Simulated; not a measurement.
**6 CF4 in a periodic box: molecular dynamics**

Purpose: to see how the packed molecules move, order and perhaps react. The start is relaxed first. Runs: 120 steps of 1 fs under a Langevin thermostat at 700 K; 200 steps of 1 fs under a Nosé-Hoover thermostat at 700 K. The molecules were packed at random to 1.46 g/cm³.

Method: DFT PBE, plane waves, PAW, scalar-relativistic, no spin polarisation.

### 1 The starting structure

The cell holds 30 atoms (C6F24): a = 8.437 Å, b = 8.437 Å, c = 8.437 Å, α = 90.00°, β = 90.00°, γ = 90.00°.

The coordinates stand in the first input below.

### 2 Relaxing the start

File input.yaml:

```yaml
crystal:
  lattice:
    - [8.437137, 0.0, 0.0]
    - [0.0, 8.437137, 0.0]
    - [0.0, 0.0, 8.437137]
  atoms:
    - { symbol: C, position: [0.878807, 0.4004485, 0.5959841] }
    - { symbol: F, position: [0.975203, 0.4957924, 0.6762222] }
    - { symbol: F, position: [0.9496829, 0.2617042, 0.5725873] }
    - { symbol: F, position: [0.7462381, 0.3784902, 0.6782281] }
    - { symbol: F, position: [0.8441042, 0.4658073, 0.4568988] }
    - { symbol: C, position: [0.9654293, 0.1504978, 0.1157134] }
    - { symbol: F, position: [0.9308978, 0.2591513, 0.2244459] }
    - { symbol: F, position: [0.9693628, 0.2180021, -0.0265838] }
    - { symbol: F, position: [1.1060645, 0.0870786, 0.1476586] }
    - { symbol: F, position: [0.855392, 0.0377594, 0.1173328] }
    - { symbol: C, position: [0.2898782, 0.3886215, 0.5654322] }
    - { symbol: F, position: [0.398375, 0.463723, 0.6515076] }
    - { symbol: F, position: [0.190313, 0.3127005, 0.6610542] }
    - { symbol: F, position: [0.2100144, 0.49317, 0.4787595] }
    - { symbol: F, position: [0.3608103, 0.2848923, 0.4704076] }
    - { symbol: C, position: [0.3854122, 0.6850977, 0.0481387] }
    - { symbol: F, position: [0.3236032, 0.6156406, -0.0790467] }
    - { symbol: F, position: [0.5069427, 0.5997493, 0.1007388] }
    - { symbol: F, position: [0.4353043, 0.829595, 0.0100326] }
    - { symbol: F, position: [0.2757986, 0.6954058, 0.1608303] }
    - { symbol: C, position: [0.7988949, 0.8534833, 0.7009113] }
    - { symbol: F, position: [0.8819093, 0.9460088, 0.797702] }
    - { symbol: F, position: [0.7035823, 0.760962, 0.7856231] }
    - { symbol: F, position: [0.7127324, 0.9428491, 0.6039033] }
    - { symbol: F, position: [0.8973556, 0.7641135, 0.616417] }
    - { symbol: C, position: [0.4350752, 0.262656, 0.0016749] }
    - { symbol: F, position: [0.4854751, 0.3334338, 0.1330947] }
    - { symbol: F, position: [0.2775533, 0.260177, 0.0004646] }
    - { symbol: F, position: [0.4873164, 0.3419667, -0.1240289] }
    - { symbol: F, position: [0.4899563, 0.1150466, -0.0028306] }
basis:
  ecutwfc: 420.0
kpoints:
  mp_grid: { grid: [1, 1, 1] }
hamiltonian:
  xc: pbe
scf:
  occupations: { method: fermi_dirac, width: 0.02 }
  lower_state_search: "off"
relax:
  f_tol: 0.3
  max_steps: 15
  adjacent_minimum: "off"
```

On the command line:

```console
$ dft run input.yaml --threads 1 --pin off --max-ram 3072MiB --backend cpu --events-out ev --progress --plain --runs-dir out
```

Log (excerpt; [...] marks lines left out):

```text
Warning: RAYON_NUM_THREADS=1 ignored (pool sized by the plan → 1); use --threads N
[...]
Pseudopotentials: kind: paw
Pseudopotential: C, paw, valence charge 4, recommended cutoff 420 eV (normal), C.paw
Pseudopotential: F, paw, valence charge 7, recommended cutoff 420 eV (normal), F.paw
Functional definition: PBE
[...]
Crystal: 30 atoms, lattice volume = 600.600 Å³
Basis set: ecut = 420 eV, 11753 PW (Γ), exchange–correlation on 120×120×120 points (8 copies of the dense FFT grid, shifted against one another)
Bands: 126, of which v1, the nominal top of the filled ones, is band 96 counted from 1 (95 counted from 0)
Symmetry: 1 space group operations
Space group: P1 (ITA 1), of the structure as read, at distance tolerance 8.4e-5 Å
[...]
relax step   1: F+E_penalty+E_count = -20894.80627145 eV  Δ(F+E_penalty+E_count) = +0.000e0 eV  max|allowed force component| = 1.274e0 eV/Å  Δτ_max = 0.0000 Å  (6 SCF iters, dr2 threshold 1.00e-4 eV, accepted)
[...]
relax step   4: F+E_penalty+E_count = -20895.94709524 eV  Δ(F+E_penalty+E_count) = -1.323e-1 eV  max|allowed force component| = 5.062e-1 eV/Å  Δτ_max = 0.1937 Å  (8 SCF iters, accepted)
[...]
relax step   5: F+E_penalty+E_count = -20896.06245655 eV  Δ(F+E_penalty+E_count) = -1.154e-1 eV  max|allowed force component| = 9.260e-2 eV/Å  Δτ_max = 0.2000 Å  (5 SCF iters, dr2 threshold 1.00e-4 eV, accepted)
[...]
SCF iter   4: F=-20896.062461 eV  HF=-20896.062461 eV  |F-HF|=6.38e-9  |Δ(HF+E_count)|=   2.42e-7  Δρ=2.19e-6  dr2=1.06e-8  ethr=5.21e-11  ⟨swp⟩=3.0  Hψ=494  notcnv=0
[...]
```

### 3 The output, continued: start relaxed

The log, continued:

```text
relax step   6: F+E_penalty+E_count = -20896.06246108 eV  Δ(F+E_penalty+E_count) = -4.534e-6 eV  max|allowed force component| = 9.303e-2 eV/Å  Δτ_max = 0.0000 Å  (4 SCF iters, accepted)
iter 1 solved again at ethr=3.98e-4 eV; its pass at ethr=3.10e-3 eV (dr2=7.63e-1 eV) is discarded
SCF iter   1: F=—  HF=-20895.940514 eV  |F-HF|=—  |Δ(HF+E_count)|=         —  Δρ=3.23e-2  dr2=7.65e-1  ethr=3.98e-4  ⟨swp⟩=1.0  Hψ=501  notcnv=0  defer=20
preconditioner: auto → Resta (q_TF=auto, 2.256 Å⁻¹)  ε∞=2.1  [insulator: Δε(μ)=8.754 eV  Ē_g=19.998 eV  σ=0.020 eV  W_gap=1.00  n_scr=122 (ndim 8)  ℏωp=21.0 eV  f_vac=0.489  D(μ)=0.00/eV (n_scr^D=0)  ε∞_Penn≈2.1  vacuum switching on, ρ_ref=2.9e-2 e/Å³]
SCF iter   2: F=—  HF=-20896.051644 eV  |F-HF|=—  |Δ(HF+E_count)|=   1.11e-1  Δρ=1.59e-2  dr2=1.82e-1  ethr=3.98e-4  ⟨swp⟩=2.0  Hψ=110  notcnv=0  defer=20
SCF iter   3: F=—  HF=-20896.122549 eV  |F-HF|=—  |Δ(HF+E_count)|=   7.09e-2  Δρ=2.86e-3  dr2=2.56e-2  ethr=9.50e-5  ⟨swp⟩=2.0  Hψ=189  notcnv=0  defer=23
SCF iter   4: F=—  HF=-20896.115775 eV  |F-HF|=—  |Δ(HF+E_count)|=   6.77e-3  Δρ=5.66e-4  dr2=5.95e-4  ethr=1.33e-5  ⟨swp⟩=2.0  Hψ=201  notcnv=0  defer=23
SCF iter   5: F=—  HF=-20896.115833 eV  |F-HF|=—  |Δ(HF+E_count)|=   5.77e-5  Δρ=7.94e-5  dr2=1.79e-5  ethr=3.10e-7  ⟨swp⟩=2.0  Hψ=197  notcnv=0  defer=23
SCF iter   6: F=—  HF=-20896.115800 eV  |F-HF|=—  |Δ(HF+E_count)|=   3.33e-5  Δρ=2.88e-5  dr2=2.87e-6  ethr=9.34e-9  ⟨swp⟩=2.0  Hψ=217  notcnv=0  defer=23
SCF iter   7: F=—  HF=-20896.115799 eV  |F-HF|=—  |Δ(HF+E_count)|=   2.89e-8  Δρ=1.28e-5  dr2=4.70e-7  ethr=1.50e-9  ⟨swp⟩=2.0  Hψ=199  notcnv=0  defer=23
SCF iter   8: F=-20896.115799 eV  HF=-20896.115799 eV  |F-HF|=6.44e-10  |Δ(HF+E_count)|=   3.00e-8  Δρ=2.86e-6  dr2=2.33e-8  ethr=5.21e-11  ⟨swp⟩=4.0  Hψ=394  notcnv=0
SCF 7 converged in 8 iterations: F = -20896.115799 eV  dr2 = 2.33e-8
relax step   7: F+E_penalty+E_count = -20896.11579946 eV  Δ(F+E_penalty+E_count) = -5.334e-2 eV  max|allowed force component| = 3.833e-1 eV/Å  Δτ_max = 0.1922 Å  (8 SCF iters, accepted)
iter 1 solved again at ethr=6.26e-4 eV; its pass at ethr=3.10e-3 eV (dr2=1.20e0 eV) is discarded
SCF iter   1: F=—  HF=-20895.867356 eV  |F-HF|=—  |Δ(HF+E_count)|=         —  Δρ=4.03e-2  dr2=1.20e0  ethr=6.26e-4  ⟨swp⟩=1.0  Hψ=548  notcnv=0  defer=20
preconditioner: auto → Resta (q_TF=auto, 2.256 Å⁻¹)  ε∞=2.1  [insulator: Δε(μ)=8.748 eV  Ē_g=19.964 eV  σ=0.020 eV  W_gap=1.00  n_scr=122 (ndim 8)  ℏωp=21.0 eV  f_vac=0.488  D(μ)=0.00/eV (n_scr^D=0)  ε∞_Penn≈2.1  vacuum switching on, ρ_ref=2.9e-2 e/Å³]
SCF iter   2: F=—  HF=-20896.041325 eV  |F-HF|=—  |Δ(HF+E_count)|=   1.74e-1  Δρ=1.97e-2  dr2=2.79e-1  ethr=6.25e-4  ⟨swp⟩=3.0  Hψ=206  notcnv=0  defer=20
SCF iter   3: F=—  HF=-20896.150604 eV  |F-HF|=—  |Δ(HF+E_count)|=   1.09e-1  Δρ=3.37e-3  dr2=3.28e-2  ethr=1.45e-4  ⟨swp⟩=2.0  Hψ=192  notcnv=0  defer=23
SCF iter   4: F=—  HF=-20896.142289 eV  |F-HF|=—  |Δ(HF+E_count)|=   8.31e-3  Δρ=6.89e-4  dr2=9.15e-4  ethr=1.71e-5  ⟨swp⟩=2.0  Hψ=216  notcnv=0  defer=23
SCF iter   5: F=—  HF=-20896.142372 eV  |F-HF|=—  |Δ(HF+E_count)|=   8.34e-5  Δρ=1.06e-4  dr2=2.45e-5  ethr=5.21e-8  ⟨swp⟩=3.0  Hψ=496  notcnv=0
SCF iter   6: F=-20896.142376 eV  HF=-20896.142383 eV  |F-HF|=6.77e-6  |Δ(HF+E_count)|=   1.05e-5  Δρ=4.87e-5  dr2=8.37e-6  ethr=1.28e-8  ⟨swp⟩=4.0  Hψ=371  notcnv=0
SCF 8 converged in 6 iterations: F = -20896.142376 eV  dr2 = 8.37e-6
relax step   8: F+E_penalty+E_count = -20896.14237574 eV  Δ(F+E_penalty+E_count) = -2.658e-2 eV  max|allowed force component| = 5.712e-1 eV/Å  Δτ_max = 0.1949 Å  (6 SCF iters, dr2 threshold 1.00e-4 eV, accepted)
SCF iter   1: F=—  HF=-20896.135407 eV  |F-HF|=—  |Δ(HF+E_count)|=         —  Δρ=1.50e-2  dr2=1.61e-1  ethr=8.16e-4  ⟨swp⟩=3.0  Hψ=305  notcnv=0  defer=23
preconditioner: auto → Resta (q_TF=auto, 2.256 Å⁻¹)  ε∞=2.1  [insulator: Δε(μ)=8.775 eV  Ē_g=19.994 eV  σ=0.020 eV  W_gap=1.00  n_scr=122 (ndim 8)  ℏωp=21.0 eV  f_vac=0.488  D(μ)=0.00/eV (n_scr^D=0)  ε∞_Penn≈2.1  vacuum switching on, ρ_ref=2.9e-2 e/Å³]
SCF iter   2: F=—  HF=-20896.156538 eV  |F-HF|=—  |Δ(HF+E_count)|=   2.11e-2  Δρ=7.36e-3  dr2=3.93e-2  ethr=8.40e-5  ⟨swp⟩=2.0  Hψ=152  notcnv=0  defer=23
SCF iter   3: F=—  HF=-20896.172102 eV  |F-HF|=—  |Δ(HF+E_count)|=   1.56e-2  Δρ=1.83e-3  dr2=1.05e-2  ethr=2.05e-5  ⟨swp⟩=2.0  Hψ=182  notcnv=0  defer=23
SCF iter   4: F=—  HF=-20896.169191 eV  |F-HF|=—  |Δ(HF+E_count)|=   2.91e-3  Δρ=2.79e-4  dr2=1.32e-4  ethr=5.46e-6  ⟨swp⟩=2.0  Hψ=193  notcnv=0  defer=23
SCF iter   5: F=-20896.169208 eV  HF=-20896.169219 eV  |F-HF|=1.05e-5  |Δ(HF+E_count)|=   2.75e-5  Δρ=6.98e-5  dr2=1.62e-5  ethr=5.21e-8  ⟨swp⟩=2.0  Hψ=423  notcnv=0
SCF 9 converged in 5 iterations: F = -20896.169208 eV  dr2 = 1.62e-5
relax step   9: F+E_penalty+E_count = -20896.16920830 eV  Δ(F+E_penalty+E_count) = -2.683e-2 eV  max|allowed force component| = 2.745e-1 eV/Å  Δτ_max = 0.0998 Å  (5 SCF iters, dr2 threshold 1.00e-4 eV, accepted)
iter 1 solved again at ethr=8.33e-9 eV; its pass at ethr=3.10e-3 eV (dr2=1.60e-5 eV) is discarded
SCF iter   1: F=—  HF=-20896.169296 eV  |F-HF|=—  |Δ(HF+E_count)|=         —  Δρ=6.94e-5  dr2=1.60e-5  ethr=8.33e-9  ⟨swp⟩=1.0  Hψ=298  notcnv=0  defer=23
preconditioner: auto → Resta (q_TF=auto, 2.256 Å⁻¹)  ε∞=2.1  [insulator: Δε(μ)=8.779 eV  Ē_g=19.994 eV  σ=0.020 eV  W_gap=1.00  n_scr=122 (ndim 8)  ℏωp=21.0 eV  f_vac=0.488  D(μ)=0.00/eV (n_scr^D=0)  ε∞_Penn≈2.1  vacuum switching on, ρ_ref=2.9e-2 e/Å³]
SCF iter   2: F=—  HF=-20896.169216 eV  |F-HF|=—  |Δ(HF+E_count)|=   8.06e-5  Δρ=2.37e-5  dr2=1.39e-6  ethr=8.33e-9  ⟨swp⟩=2.0  Hψ=197  notcnv=0  defer=23
SCF iter   3: F=—  HF=-20896.169216 eV  |F-HF|=—  |Δ(HF+E_count)|=   4.35e-8  Δρ=1.11e-5  dr2=3.14e-7  ethr=7.23e-10  ⟨swp⟩=2.0  Hψ=173  notcnv=0  defer=23
SCF iter   4: F=-20896.169216 eV  HF=-20896.169216 eV  |F-HF|=9.18e-9  |Δ(HF+E_count)|=   1.64e-7  Δρ=3.43e-6  dr2=3.13e-8  ethr=5.21e-11  ⟨swp⟩=4.0  Hψ=394  notcnv=0
SCF 10 converged in 4 iterations: F = -20896.169216 eV  dr2 = 3.13e-8
relax step  10: F+E_penalty+E_count = -20896.16921603 eV  Δ(F+E_penalty+E_count) = -7.733e-6 eV  max|allowed force component| = 2.748e-1 eV/Å  Δτ_max = 0.0000 Å  (4 SCF iters, accepted)
SCF converged after 4 iterations
Free energy (F): -20896.169216 eV
Harris-Foulkes:  -20896.169216 eV  (|F-HF|=9.18e-9)
Internal energy: -20896.169216 eV  (E = F + TS)
E sigma→0 (E₀):  -20896.169216 eV
Fermi energy:    -1.138613 eV
--- Per-component energies (eV) ---
  E_band       = -2517.511022
  E_kinetic    = 5464.830676
  E_local      = -26374.419512  (includes V_loc(G=0)·N_el)
  E_nonlocal   = 1909.984145
  E_hartree    = 10440.746274
  E_xc         = -2177.411745
  E_vxc        = -2778.563055  (∫ρ·V_xc dr)
  E_paw        = -5403.842689  (= ΣΔE_a)
  E_vpaw       = -1620.887327  (= ΣTr[D̂ρ^β])
  E_aug_tail   = 0.049109  (compensation charges beyond the density's cutoff)
  E_ewald      = -4756.105474
  E_smearing   = -0.000000  (= −TS)
  E_closure    = -0.000000  (closes the sum)
  Σ components = -20896.169216   (vs F -20896.169216, Δ=0.00e0)
--- Forces (eV/Å), atoms counted from 1 ---
  atom   1  C      0.00205301     0.00585237     0.04085837
  atom   2  F     -0.03429117    -0.04291756    -0.04069636
  atom   3  F     -0.01511340     0.01744871     0.01506199
  atom   4  F      0.05992504     0.01410663    -0.02011853
  atom   5  F     -0.00709764    -0.00506721     0.01392491
  atom   6  C      0.09565928     0.07822836    -0.00296132
  atom   7  F      0.09544224    -0.19558272    -0.12201466
  atom   8  F     -0.02623897    -0.04211978     0.23183690
  atom   9  F     -0.15924674     0.14177130    -0.09682814
  atom  10  F      0.01153421     0.02120253     0.00144758
  atom  11  C     -0.00031710     0.04054744    -0.00711681
  atom  12  F     -0.03666246    -0.07026171    -0.02703771
  atom  13  F      0.00710340     0.03600449    -0.03278381
  atom  14  F      0.03837916    -0.01287932     0.05364521
  atom  15  F      0.00225144     0.01700231     0.00763383
  atom  16  C      0.01113235    -0.02095889    -0.00152872
  atom  17  F     -0.01724606     0.01215776     0.00703206
  atom  18  F     -0.01549678     0.02996357     0.00560554
  atom  19  F      0.01548310    -0.01021815    -0.00612853
  atom  20  F     -0.01679231    -0.01322153    -0.00660395
  atom  21  C     -0.00143679    -0.01109004    -0.00928260
  atom  22  F     -0.00239583    -0.01368932    -0.00723798
  atom  23  F      0.01297151     0.02947181    -0.02571433
  atom  24  F     -0.00235793    -0.02177146     0.00901742
  atom  25  F     -0.02128971     0.01545200     0.02570490
  atom  26  C      0.12223691    -0.05031864    -0.01110590
  atom  27  F     -0.11232072     0.00955387    -0.27478167
  atom  28  F      0.08174399    -0.05257616    -0.02975037
  atom  29  F      0.01281453    -0.17369067     0.13267952
  atom  30  F     -0.10045112     0.26762700     0.17723073
  max |Σ_I F_I| component: 2.70e-5 eV/Å
--- Relaxed structure (10 steps of the walk, 10 accepted, 0 SCFs on fresh bases) ---
  F+E_penalty+E_count = -20896.16921603 eV   max|allowed force component| = 2.748e-1 eV/Å
  atoms:
    - { symbol: C, position: [0.8686658796675375, 0.371537597226159, 0.6067909906666011] }
    - { symbol: F, position: [0.9444689870798036, 0.4575835953478935, 0.716469141033636] }
    - { symbol: F, position: [0.9553677499282126, 0.24394635175403992, 0.5702761455287783] }
    - { symbol: F, position: [0.7287241774450777, 0.3246828214507854, 0.6641920319341973] }
    - { symbol: F, position: [0.84605409120221, 0.4592530539224348, 0.4771409086091131] }
    - { symbol: C, position: [0.9768585007559906, 0.12110405355855199, 0.13913318749060177] }
    - { symbol: F, position: [0.9321099370436733, 0.25774325524330244, 0.20675042641408023] }
    - { symbol: F, position: [1.0148217438471299, 0.14772499197617442, -0.013015049728197692] }
    - { symbol: F, position: [1.1027436347350867, 0.06249034545464043, 0.21633659338308456] }
    - { symbol: F, position: [0.8581386888594031, 0.016684852613674642, 0.146267796794637] }
    - { symbol: C, position: [0.3441220785768411, 0.40665107657496785, 0.5365143413659822] }
    - { symbol: F, position: [0.4296212401026466, 0.5350389800875993, 0.5731727790271174] }
    - { symbol: F, position: [0.2870350380044637, 0.3415309452204616, 0.6691763851118089] }
    - { symbol: F, position: [0.22401316751636632, 0.4492040544150632, 0.44181652019990053] }
    - { symbol: F, position: [0.43501036106792257, 0.3012611678639356, 0.46136069750507386] }
    - { symbol: C, position: [0.30165289027964765, 0.7132055414738087, 0.08066323547376578] }
    - { symbol: F, position: [0.24930785518911067, 0.615618567623175, -0.03260134743607273] }
    - { symbol: F, position: [0.43707623929998757, 0.6566763296045108, 0.1408999212827296] }
    - { symbol: F, position: [0.32739392728118616, 0.8566004572461329, 0.018688981991913694] }
    - { symbol: F, position: [0.19350810716183833, 0.7236219729148201, 0.1956984781139547] }
    - { symbol: C, position: [0.7558067559173755, 0.8680293385970342, 0.6456172582944144] }
    - { symbol: F, position: [0.8375765262022679, 0.9450840878712021, 0.7571534795989832] }
    - { symbol: F, position: [0.681283068793228, 0.744368202957567, 0.7112890998209032] }
    - { symbol: F, position: [0.649143982463775, 0.9656405505212553, 0.5809039274786226] }
    - { symbol: F, position: [0.8550819693234659, 0.8166669537570683, 0.5333041922210754] }
    - { symbol: C, position: [0.5062581444415225, 0.26046699107138116, 0.019040769756205292] }
    - { symbol: F, position: [0.584527863196093, 0.2591999189154222, 0.157452513352831] }
    - { symbol: F, position: [0.3504428538790682, 0.2617128873749809, 0.046958036888473546] }
    - { symbol: F, position: [0.5457470633475735, 0.39015179004344297, -0.06342311470552839] }
    - { symbol: F, position: [0.5449217773914925, 0.13054356731851186, -0.06475472746868664] }
```

Run time: 39 s. Hardware: 1 thread of Arm Neoverse V2, shared host; peak memory 0.55 GiB.

The steps of the relaxation:

| step | energy from step 1 (eV/cell) | largest force component (eV/Å) |
| --- | --- | --- |
| 1 | 0.0000 | 1.2745 |
| 2 | -0.7466 | 0.3897 |
| 3 | -1.0085 | 0.2718 |
| 4 | -1.1408 | 0.5062 |
| 5 | -1.2562 | 0.0926 |
| 6 | -1.2562 | 0.0930 |
| 7 | -1.3095 | 0.3833 |
| 8 | -1.3361 | 0.5712 |
| 9 | -1.3629 | 0.2745 |
| 10 | -1.3629 | 0.2748 |

Step 1 is the start. Steps 6, 10 solve the same geometry again.

The atom that moved most is F27, by 1.06 Å.

### 4 Run 1

120 steps of 1 fs under a Langevin thermostat at 700 K, from the relaxed start.

File input.yaml:

```yaml
crystal:
  lattice:
    - [8.437137, 0.0, 0.0]
    - [0.0, 8.437137, 0.0]
    - [0.0, 0.0, 8.437137]
  atoms:
    - { symbol: C, position: [0.86866588, 0.3715376, 0.60679099] }
    - { symbol: F, position: [0.94446899, 0.4575836, 0.71646914] }
    - { symbol: F, position: [0.95536775, 0.24394635, 0.57027615] }
    - { symbol: F, position: [0.72872418, 0.32468282, 0.66419203] }
    - { symbol: F, position: [0.84605409, 0.45925305, 0.47714091] }
    - { symbol: C, position: [0.9768585, 0.12110405, 0.13913319] }
    - { symbol: F, position: [0.93210994, 0.25774326, 0.20675043] }
    - { symbol: F, position: [1.01482174, 0.14772499, -0.01301505] }
    - { symbol: F, position: [1.10274363, 0.06249035, 0.21633659] }
    - { symbol: F, position: [0.85813869, 0.01668485, 0.1462678] }
    - { symbol: C, position: [0.34412208, 0.40665108, 0.53651434] }
    - { symbol: F, position: [0.42962124, 0.53503898, 0.57317278] }
    - { symbol: F, position: [0.28703504, 0.34153095, 0.66917639] }
    - { symbol: F, position: [0.22401317, 0.44920405, 0.44181652] }
    - { symbol: F, position: [0.43501036, 0.30126117, 0.4613607] }
    - { symbol: C, position: [0.30165289, 0.71320554, 0.08066324] }
    - { symbol: F, position: [0.24930786, 0.61561857, -0.03260135] }
    - { symbol: F, position: [0.43707624, 0.65667633, 0.14089992] }
    - { symbol: F, position: [0.32739393, 0.85660046, 0.01868898] }
    - { symbol: F, position: [0.19350811, 0.72362197, 0.19569848] }
    - { symbol: C, position: [0.75580676, 0.86802934, 0.64561726] }
    - { symbol: F, position: [0.83757653, 0.94508409, 0.75715348] }
    - { symbol: F, position: [0.68128307, 0.7443682, 0.7112891] }
    - { symbol: F, position: [0.64914398, 0.96564055, 0.58090393] }
    - { symbol: F, position: [0.85508197, 0.81666695, 0.53330419] }
    - { symbol: C, position: [0.50625814, 0.26046699, 0.01904077] }
    - { symbol: F, position: [0.58452786, 0.25919992, 0.15745251] }
    - { symbol: F, position: [0.35044285, 0.26171289, 0.04695804] }
    - { symbol: F, position: [0.54574706, 0.39015179, -0.06342311] }
    - { symbol: F, position: [0.54492178, 0.13054357, -0.06475473] }
basis:
  ecutwfc: 420.0
kpoints:
  mp_grid: { grid: [1, 1, 1] }
hamiltonian:
  xc: pbe
scf:
  occupations: { method: fermi_dirac, width: 0.02 }
  lower_state_search: "off"
md:
  timestep: 1
  n_steps: 120
  ensemble: nvt_langevin
  temperature: 700.0
  initial_velocities: maxwell_boltzmann
  seed: 227360
  friction: 0.02
```

On the command line:

```console
$ dft run input.yaml --threads 1 --pin off --max-ram 3072MiB --backend cpu --events-out ev --progress --plain --runs-dir out
```

Log (excerpt; [...] marks lines left out):

```text
Warning: md: disabling space-group detection — thermal motion breaks the input geometry's symmetry, so no spatial operation reduces the k-mesh or symmetrises the density; time reversal is kept, so that k and −k are solved as one point where they differ and the mesh holds both, and exact [...]
Warning: RAYON_NUM_THREADS=1 ignored (pool sized by the plan → 1); use --threads N
[...]
Pseudopotentials: kind: paw
Pseudopotential: C, paw, valence charge 4, recommended cutoff 420 eV (normal), C.paw
Pseudopotential: F, paw, valence charge 7, recommended cutoff 420 eV (normal), F.paw
Functional definition: PBE
[...]
Bands: 126, of which v1, the nominal top of the filled ones, is band 96 counted from 1 (95 counted from 0)
Symmetry: 1 space group operations
k-points: 1
[...]
SCF iter   1: F=—  HF=-20896.168322 eV  |F-HF|=—  |Δ(HF+E_count)|=         —  Δρ=2.75e-3  dr2=2.75e-2  ethr=1.77e-3  ⟨swp⟩=6.0  Hψ=470  notcnv=0  defer=18
[...]
md step     0: t =     0.00 fs  T =   676.7 K  F+E_penalty+E_count = -20896.16921605 eV  E_kin = 2.623978 eV  (7 SCF iters)
[...]
md step     2: t =     2.00 fs  T =   638.4 K  F+E_penalty+E_count = -20895.99760385 eV  E_kin = 2.475525 eV  (7 SCF iters)
[...]
md step     3: t =     3.00 fs  T =   620.9 K  F+E_penalty+E_count = -20895.81162657 eV  E_kin = 2.407772 eV  (7 SCF iters)
```

### 5 The log goes on: dynamics from the start

The log, continued (excerpt; [...] marks lines left out):

```text
md step     4: t =     4.00 fs  T =   580.4 K  F+E_penalty+E_count = -20895.58115751 eV  E_kin = 2.250549 eV  (7 SCF iters)
[...]
md step    20: t =    20.00 fs  T =   463.7 K  F+E_penalty+E_count = -20894.60809709 eV  E_kin = 1.798140 eV  (7 SCF iters)
[...]
md step    36: t =    36.00 fs  T =   442.9 K  F+E_penalty+E_count = -20895.06584320 eV  E_kin = 1.717505 eV  (5 SCF iters)
[...]
  atom   3  F     -2.08927140    -0.13011533     0.37134318
  atom   4  F      2.13203046     1.57710828    -0.39596643
  atom   5  F      0.37270363    -1.58219026    -0.00833681
  atom   6  C      0.76042401    -0.62200072    -0.52161065
  atom   7  F      0.04082708     0.01187238     0.42793383
  atom   8  F     -1.09211821     0.07808553    -0.54624716
[...]
--- MD trajectory: 120 steps, t = 0.0 → 120.0 fs ---
  final state: T = 592.2 K   F+E_penalty+E_count = -20894.14556831 eV   E_kin = 2.296619 eV
```

It took 7.4 min on 1 thread of Arm Neoverse V2, shared host; peak memory 0.57 GiB.

(Part 1 of 3 ends here.)
